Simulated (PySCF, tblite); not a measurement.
**C5H14GaN: geometry, infrared bands and NMR shifts**

Wanted: the infrared bands and NMR shifts of C5H14GaN (`C[CH](C)[GaH][N](C)C`), by calculation.

The runs use tblite 0.8.0 and PySCF 2.14.0, with density-fitted response routines of our own; the level of theory stands in each step. All values are computed, except where a source is named. Atoms count from 0, in the outputs and in this text.

### Step 1. The starting structure

21 atoms, charge 0, multiplicity 1; geometry from: force field or distance geometry start.

Bonds of the start (Å): C0–C1 1.50, C1–C2 1.49, C1–Ga3 1.92, Ga3–N4 2.10, N4–C5 1.46, N4–C6 1.44, C0–H7 1.10, C0–H8 1.10, C0–H9 1.13, C1–H10 1.14, C2–H11 1.10, C2–H12 1.13, C2–H13 1.13, Ga3–H14 1.46, C5–H15 1.11, C5–H16 1.10, C5–H17 1.13, C6–H18 1.09, C6–H19 1.12, C6–H20 1.13.

### Step 2. Optimising the geometry with GFN2-xTB

The job: settings as JSON, then the geometry in Å.

```
{"job": {"kind": "relax", "xc": "GFN2-xTB", "basis": "xTB"}, "charge": 0, "multiplicity": 1}
C     -1.917000     1.406700    -0.165200
C     -1.703000    -0.067400     0.006600
C     -2.928700    -0.830100    -0.347000
Ga     0.093900    -0.294000    -0.633600
N      2.115400    -0.735000    -0.259300
C      2.167300    -1.109300     1.149100
C      2.994600     0.398000    -0.432000
H     -2.619900     1.597800    -0.984700
H     -0.990900     1.965900    -0.373000
H     -2.365200     1.855300     0.770900
H     -1.573000    -0.228800     1.125300
H     -2.819000    -1.504200    -1.207900
H     -3.283800    -1.458000     0.518100
H     -3.723500    -0.050000    -0.510900
H      0.342100     0.713000     0.391400
H      2.047900    -2.216500     1.190500
H      3.088800    -0.770000     1.649600
H      1.257600    -0.632100     1.607900
H      2.581700     1.208900    -1.035000
H      3.931900     0.000100    -0.896800
H      3.293900     0.766800     0.590300
```

Launch:

```
$ OMP_NUM_THREADS=1 python probes_run.py task.json out
```

One launch serves the whole session: the jobs run in the order shown.

The program printed:

```text
step      E/eV     max force
  0    -593.67613    3.229
  1    -594.19574    2.281
  2    -594.54964    1.395
  3    -594.74051    0.987
  4    -594.89426    0.893
  5    -594.97552    0.918
  6    -595.04697    0.839
  7    -595.11032    0.648
  8    -595.15795    0.608
  9    -595.19088    0.516
 10    -595.21880    0.380
 11    -595.24544    0.407
 12    -595.27377    0.512
 13    -595.30720    0.597
 14    -595.34956    0.459
 15    -595.40053    0.568
 16    -595.45513    0.554
 17    -595.51787    0.829
 18    -595.58309    0.780
 19    -595.64943    0.622
 20    -595.73474    0.702
 21    -595.83424    0.819
 22    -595.92739    0.937
 23    -595.97446    0.909
 24    -595.97613    0.968
 25    -596.06547    0.402
 26    -596.09202    0.356
 27    -596.15344    0.391
 28    -596.16721    0.327
 29    -596.19830    0.331
 30    -596.21435    0.374
 31    -596.23804    0.421
 32    -596.25472    0.298
 33    -596.26728    0.273
 34    -596.27679    0.424
 35    -596.29131    0.365
 36    -596.31461    0.310
 37    -596.33312    0.330
 38    -596.35350    0.393
 39    -596.38118    0.372
 40    -596.40413    0.429
 41    -596.41127    0.748
 42    -596.43243    0.252
 43    -596.44547    0.212
 44    -596.46627    0.212
 45    -596.47842    0.221
 46    -596.48937    0.211
 47    -596.49769    0.199
 48    -596.50488    0.151
 49    -596.51110    0.157
 50    -596.51423    0.259
 51    -596.52043    0.163
 52    -596.52429    0.145
 53    -596.52804    0.132
 54    -596.53156    0.134
 55    -596.53544    0.129
 56    -596.53881    0.107
 57    -596.54224    0.129
 58    -596.54594    0.127
 59    -596.54944    0.116
 60    -596.55223    0.115
 61    -596.55481    0.130
 62    -596.55807    0.113
 63    -596.56195    0.139
 64    -596.56589    0.130
 65    -596.56936    0.120
 66    -596.57287    0.118
 67    -596.57639    0.121
 68    -596.58167    0.154
 69    -596.58586    0.161
 70    -596.58960    0.195
 71    -596.59284    0.197
 72    -596.59950    0.153
 73    -596.61181    0.172
 74    -596.61883    0.198
 75    -596.62410    0.163
 76    -596.63109    0.239
 77    -596.64071    0.439
 78    -596.64010    0.624
 79    -596.65763    0.193
 80    -596.66568    0.218
 81    -596.68268    0.292
 82    -596.69182    0.296
 83    -596.70708    0.172
 84    -596.71293    0.251
 85    -596.71736    0.166
 86    -596.72223    0.131
 87    -596.72693    0.138
 88    -596.73004    0.115
 89    -596.73357    0.131
 90    -596.73685    0.155
 91    -596.74038    0.133
 92    -596.74389    0.147
 93    -596.74742    0.151
 94    -596.75083    0.135
 95    -596.75414    0.130
 96    -596.75806    0.148
 97    -596.76228    0.126
 98    -596.76626    0.104
 99    -596.77021    0.106
100    -596.77340    0.107
101    -596.77592    0.115
102    -596.77773    0.121
103    -596.77930    0.089
104    -596.78073    0.085
105    -596.78187    0.067
106    -596.78288    0.082
107    -596.78403    0.073
108    -596.78527    0.079
109    -596.78635    0.094
110    -596.78761    0.091
111    -596.78923    0.101
112    -596.79106    0.106
113    -596.79260    0.106
114    -596.79382    0.070
115    -596.79491    0.053
116    -596.79577    0.053
117    -596.79652    0.055
118    -596.79719    0.056
119    -596.79786    0.053
120    -596.79850    0.050
121    -596.79916    0.047
122    -596.80001    0.052
123    -596.80108    0.053
124    -596.80220    0.070
125    -596.80320    0.067
126    -596.80406    0.063
127    -596.80481    0.067
128    -596.80556    0.060
129    -596.80635    0.056
130    -596.80722    0.054
131    -596.80823    0.054
132    -596.80925    0.090
133    -596.81016    0.080
134    -596.81108    0.083
135    -596.81228    0.065
136    -596.81341    0.077
137    -596.81435    0.092
138    -596.81531    0.093
139    -596.81640    0.079
140    -596.81760    0.055
141    -596.81846    0.040
142    -596.81881    0.030
143    -596.81896    0.028
144    -596.81914    0.028
145    -596.81938    0.030
146    -596.81968    0.036
147    -596.82001    0.039
148    -596.82037    0.044
149    -596.82083    0.046
150    -596.82136    0.044
151    -596.82181    0.040
152    -596.82213    0.035
153    -596.82240    0.039
154    -596.82266    0.032
155    -596.82288    0.029
156    -596.82303    0.020
157    -596.82312    0.019
158    -596.82319    0.017
159    -596.82327    0.017
160    -596.82334    0.020
161    -596.82341    0.022
162    -596.82349    0.022
163    -596.82360    0.028
164    -596.82373    0.029
165    -596.82386    0.022
166    -596.82396    0.020
167    -596.82405    0.024
168    -596.82415    0.026
169    -596.82423    0.017
170    -596.82428    0.013
171    -596.82431    0.009
```

Step by step: (not every step is listed)

| step | energy from step 0 (eV) | largest force (eV/Å) |
| --- | --- | --- |
| 0 | 0.0000 | 3.2285 |
| 1 | -0.5196 | 2.2810 |
| 2 | -0.8735 | 1.3950 |
| 3 | -1.0644 | 0.9872 |
| 4 | -1.2181 | 0.8927 |
| 5 | -1.2994 | 0.9178 |
| 6 | -1.3708 | 0.8387 |
| 7 | -1.4342 | 0.6485 |
| 8 | -1.4818 | 0.6080 |
| 23 | -2.2983 | 0.9094 |
| 38 | -2.6774 | 0.3931 |
| 53 | -2.8519 | 0.1318 |
| 68 | -2.9055 | 0.1543 |
| 83 | -3.0310 | 0.1717 |
| 98 | -3.0901 | 0.1041 |
| 113 | -3.1165 | 0.1063 |
| 128 | -3.1294 | 0.0602 |
| 143 | -3.1428 | 0.0284 |
| 158 | -3.1471 | 0.0166 |
| 166 | -3.1478 | 0.0204 |
| 167 | -3.1479 | 0.0237 |
| 168 | -3.1480 | 0.0260 |
| 169 | -3.1481 | 0.0171 |
| 170 | -3.1482 | 0.0132 |
| 171 | -3.1482 | 0.0088 |

Close pairs (by a distance rule), those that changed most:

| bond | before (Å) | after (Å) | change (Å) |
| --- | --- | --- | --- |
| Ga3–N4 | 2.103 | 1.844 | -0.258 |
| C1–Ga3 | 1.921 | 2.068 | +0.147 |
| Ga3–H14 | 1.458 | 1.584 | +0.126 |
| C1–C2 | 1.486 | 1.531 | +0.045 |
| C0–H9 | 1.131 | 1.091 | -0.039 |
| C1–H10 | 1.138 | 1.099 | -0.039 |
| C2–H12 | 1.126 | 1.092 | -0.035 |
| C2–H13 | 1.126 | 1.092 | -0.034 |

The final coordinates are the input of the step that follows.

### Step 3. Harmonic vibrations with GFN2-xTB

The job: settings as JSON, then the geometry in Å.

```
{"job": {"kind": "ir", "xc": "GFN2-xTB", "basis": "xTB"}, "charge": 0, "multiplicity": 1}
C     -2.558422     1.496148    -0.086153
C     -1.686636     0.329974     0.382388
C     -2.128952    -0.988534    -0.257485
Ga     0.257893     0.827390    -0.116764
N      1.772727    -0.163560     0.237160
C      1.787553    -1.409713     0.974703
C      3.088454     0.246934    -0.210768
H     -2.482329     1.614924    -1.169586
H     -2.230336     2.430570     0.377240
H     -3.607313     1.333240     0.166899
H     -1.786389     0.230595     1.472533
H     -2.113493    -0.910602    -1.345641
H     -1.465122    -1.804445     0.034960
H     -3.143289    -1.245789     0.053127
H      0.634407     2.161650    -0.882865
H      0.770726    -1.639200     1.304973
H      2.151253    -2.241416     0.356326
H      2.433095    -1.341172     1.860375
H      2.993058     1.199309    -0.742881
H      3.531036    -0.492778    -0.890862
H      3.773160     0.383417     0.636553
```

The program printed:

```text
mode    cm-1     km/mol
  1      28.6      0.10
  2      51.1      0.01
  3      71.2      0.10
  4     145.7     14.17
  5     160.8      3.31
  6     176.6      1.54
  7     210.1      3.08
  8     220.9      7.46
  9     240.9      5.54
 10     252.4      9.75
 11     269.1      7.85
 12     300.0     14.82
 13     315.4     38.49
 14     383.1     25.94
 15     456.7     20.02
 16     506.0     42.41
 17     576.8    190.33
 18     904.8      2.49
 19     929.1      5.71
 20     957.6     80.92
 21     978.3      2.28
 22     991.5      6.11
 23    1046.7      0.04
 24    1090.2      0.01
 25    1113.6      0.76
 26    1117.7      0.55
 27    1149.8     23.02
 28    1179.1     56.40
 29    1205.8     38.54
 30    1233.8      9.07
 31    1295.8      0.58
 32    1398.9      2.44
 33    1403.9      1.37
 34    1409.2      1.74
 35    1413.1      2.86
 36    1462.5      1.99
 37    1470.5      4.62
 38    1477.5      2.33
 39    1488.7      3.23
 40    1490.1      1.05
 41    1497.2     17.75
 42    1497.4     13.22
 43    1504.3      7.75
 44    1541.6    504.89
 45    2858.0     32.60
 46    2861.0    110.14
 47    2864.6     60.10
 48    2891.1     24.94
 49    2898.2    177.30
 50    2927.1     35.39
 51    2946.3     45.16
 52    2958.5     31.54
 53    2968.9     23.00
 54    2976.0     28.26
 55    2980.9     55.78
 56    2984.8     70.50
 57    2990.0     29.71
```

The strongest bands and the atoms that carry them (share of the mass-weighted mode):

| cm⁻¹ | km/mol | atoms |
| --- | --- | --- |
| 577 | 190.3 | H14 93 % |
| 958 | 80.9 | C6 24 %, N4 23 %, C5 21 %, H18 15 % |
| 1179 | 56.4 | N4 58 %, C5 18 %, C6 17 % |
| 1542 | 504.9 | H14 94 % |
| 2861 | 110.1 | H16 48 %, H17 37 % |
| 2865 | 60.1 | H19 48 %, H20 42 % |
| 2898 | 177.3 | H20 32 %, H19 29 %, H17 19 %, H16 16 % |
| 2985 | 70.5 | H9 79 % |

### Step 4. Nuclear shieldings: PBE0/pcSseg-1

The job, as its differences from that of step 3:

```diff
@@ -1,2 +1,2 @@
-{"job": {"kind": "ir", "xc": "GFN2-xTB", "basis": "xTB"}, "charge": 0, "multiplicity": 1}
+{"job": {"kind": "nmr", "xc": "PBE0", "basis": "pcSseg-1"}, "charge": 0, "multiplicity": 1}
 C     -2.558422     1.496148    -0.086153
```

Level: GIAO PBE0/pcSseg-1 NMR shielding, non-relativistic, gas phase.

The program printed:

```text
coarse grid: 73048 points
cycle   1  E = -2177.6373571551  dE = -2.115e-01  |g| = 1.043e+00  |ddm| = 3.948e+00
cycle   2  E = -2177.4862700162  dE =  1.511e-01  |g| = 1.372e+00  |ddm| = 1.426e+00
cycle   3  E = -2177.7477657519  dE = -2.615e-01  |g| = 2.366e-01  |ddm| = 1.014e+00
cycle   4  E = -2177.7590401152  dE = -1.127e-02  |g| = 7.892e-02  |ddm| = 2.139e-01
cycle   5  E = -2177.7601750841  dE = -1.135e-03  |g| = 1.599e-02  |ddm| = 7.078e-02
cycle   6  E = -2177.7602350320  dE = -5.995e-05  |g| = 4.488e-03  |ddm| = 1.891e-02
cycle   7  E = -2177.7602395903  dE = -4.558e-06  |g| = 9.648e-04  |ddm| = 4.174e-03
final grid: 155536 points
cycle   8  E = -2177.7602304784  dE =  1.037e-08  |g| = 1.098e-03  |ddm| = 2.621e-03
cycle   9  E = -2177.7602302684  dE =  2.099e-07  |g| = 1.468e-03  |ddm| = 2.442e-03
cycle  10  E = -2177.7602307714  dE = -5.030e-07  |g| = 1.370e-04  |ddm| = 1.335e-03
cycle  11  E = -2177.7602307756  dE = -4.206e-09  |g| = 4.678e-05  |ddm| = 1.634e-04
cycle  12  E = -2177.7602307761  dE = -4.493e-10  |g| = 4.113e-06  |ddm| = 3.345e-05
converged SCF energy = -2177.7602307761

GIAO shielding tensors (ppm)
atom      isotropic    diamagn.    paramagn.     s11        s22        s33       span
  0 C      162.278     246.969     -84.691    149.070    155.118    182.645     33.575
  1 C      160.950     250.473     -89.523    150.820    160.879    171.152     20.332
  2 C      164.345     248.564     -84.219    149.035    159.182    184.819     35.784
  3 Ga    1305.031    2643.267   -1338.236   1245.606   1258.659   1410.827    165.221
  4 N      153.213     332.226    -179.013     23.271    215.605    220.764    197.493
  5 C      140.116     246.365    -106.249    115.077    124.308    180.961     65.884
  6 C      139.637     242.906    -103.269    115.758    120.746    182.406     66.648
  7 H       30.433      30.472      -0.040     26.468     29.029     35.802      9.335
  8 H       29.993      29.944       0.049     24.967     28.315     36.697     11.730
  9 H       30.299      28.702       1.597     26.035     27.635     37.225     11.190
 10 H       30.134      33.602      -3.468     27.107     28.279     35.018      7.911
 11 H       30.640      31.866      -1.225     27.150     28.897     35.875      8.725
 12 H       29.967      32.280      -2.313     24.151     29.909     35.842     11.691
 13 H       30.302      29.988       0.315     26.111     27.370     37.425     11.314
 14 H       26.176      31.230      -5.054     20.234     22.234     36.060     15.827
 15 H       28.028      32.646      -4.619     22.380     28.964     32.740     10.360
 16 H       28.707      30.329      -1.622     24.699     26.108     35.312     10.613
 17 H       28.801      29.768      -0.966     24.747     26.164     35.493     10.746
 18 H       27.919      29.699      -1.780     22.959     27.604     33.193     10.234
 19 H       28.787      28.452       0.335     24.336     26.458     35.567     11.232
 20 H       28.824      27.916       0.907     24.420     26.369     35.682     11.262
```

It took 48 s on 1 thread of Arm Neoverse V1, shared host; peak memory 1 GiB.

Shifts follow as δ = σ(reference) − σ, with reference shieldings (ppm) from runs at the same level and on the same kind of geometry: 1H TMS 31.72, 13C TMS 186.9, 15N NH3 267.7. The references are single molecules in the gas phase, so shifts against H2O, NH3, PH3, H3PO4 or CFCl3 are not on the usual liquid scales and can be off by tens of ppm. Atoms listed in one row are averaged.

| atoms | environment | σ (ppm) | δ (ppm) |
| --- | --- | --- | --- |
| C5, C6 | methyl carbon bonded to N | 139.9 | 47.0 |
| C1 | sp3 CH bonded to Ga | 161.0 | 26.0 |
| C0, C2 | methyl carbon | 163.3 | 23.6 |
| H14 | hydrogen on a Ga bonded to C, N | 26.18 | 5.54 |
| H15, H16, H17, H18, H19, H20 | hydrogen on a methyl carbon bonded to N | 28.51 | 3.21 |
| H10 | hydrogen on an sp3 CH bonded to Ga | 30.13 | 1.58 |
| H7, H8, H9, H11, H12, H13 | hydrogen on a methyl carbon | 30.27 | 1.44 |
| Ga3 | Ga bonded to C, N, H | 1305 | – |
| N4 | nitrogen bonded to 2 C, Ga | 153.2 | 114.5 |

The run also stored atomic charges by several schemes (e):

| atoms | Mulliken | IAO | Hirshfeld | ESP fit |
| --- | --- | --- | --- | --- |
| C0, C2 | -0.22 | -0.40 | -0.13 | -0.48 |
| C1 | -0.68 | -0.34 | -0.12 | 0.40 |
| Ga3 | 0.77 | 0.59 | 0.42 | 0.33 |
| N4 | -0.89 | -0.42 | -0.20 | -0.14 |
| C5, C6 | -0.05 | -0.29 | -0.08 | -0.36 |

Mayer bond orders: C0–C1 1.01, C1–C2 1.02, C1–Ga3 0.82, Ga3–N4 0.92, N4–C5 0.97, N4–C6 0.97.

### Step 5. Outcome

| quantity | value |
| --- | --- |
| strongest single infrared mode (GFN2-xTB) | 1542 cm⁻¹, 505 km/mol |
| zero-point energy (GFN2-xTB) | 109.7 kcal/mol |
| 13C shifts against TMS (PBE0/pcSseg-1, means over atoms taken as alike) | 47.0, 26.0, 23.6 ppm |
| 1H shifts against TMS (PBE0/pcSseg-1, means over atoms taken as alike) | 5.54, 3.21, 1.58, 1.44 ppm |
| 15N shifts against NH3 (PBE0/pcSseg-1) | 114.5 ppm |
| shieldings of Ga (PBE0/pcSseg-1) | Ga3 1305.0 ppm |

Relaxing lowered the energy by 3.148 eV in 171 steps; the close pair that moved most is Ga3–N4, from 2.103 to 1.844 Å. All 57 modes are real, so the xTB geometry is a minimum. The strongest single mode, at 1542 cm⁻¹, moves mainly H14. Unscaled tight-binding wavenumbers are off by several per cent, some by more. Its intensities can rank the bands wrongly. At PBE0/pcSseg-1: The widest tensor belongs to N4: span 197 ppm, with a paramagnetic part of -179 ppm. Spin-orbit coupling is left out, which matters for shieldings and couplings at and beside the heavy atoms.
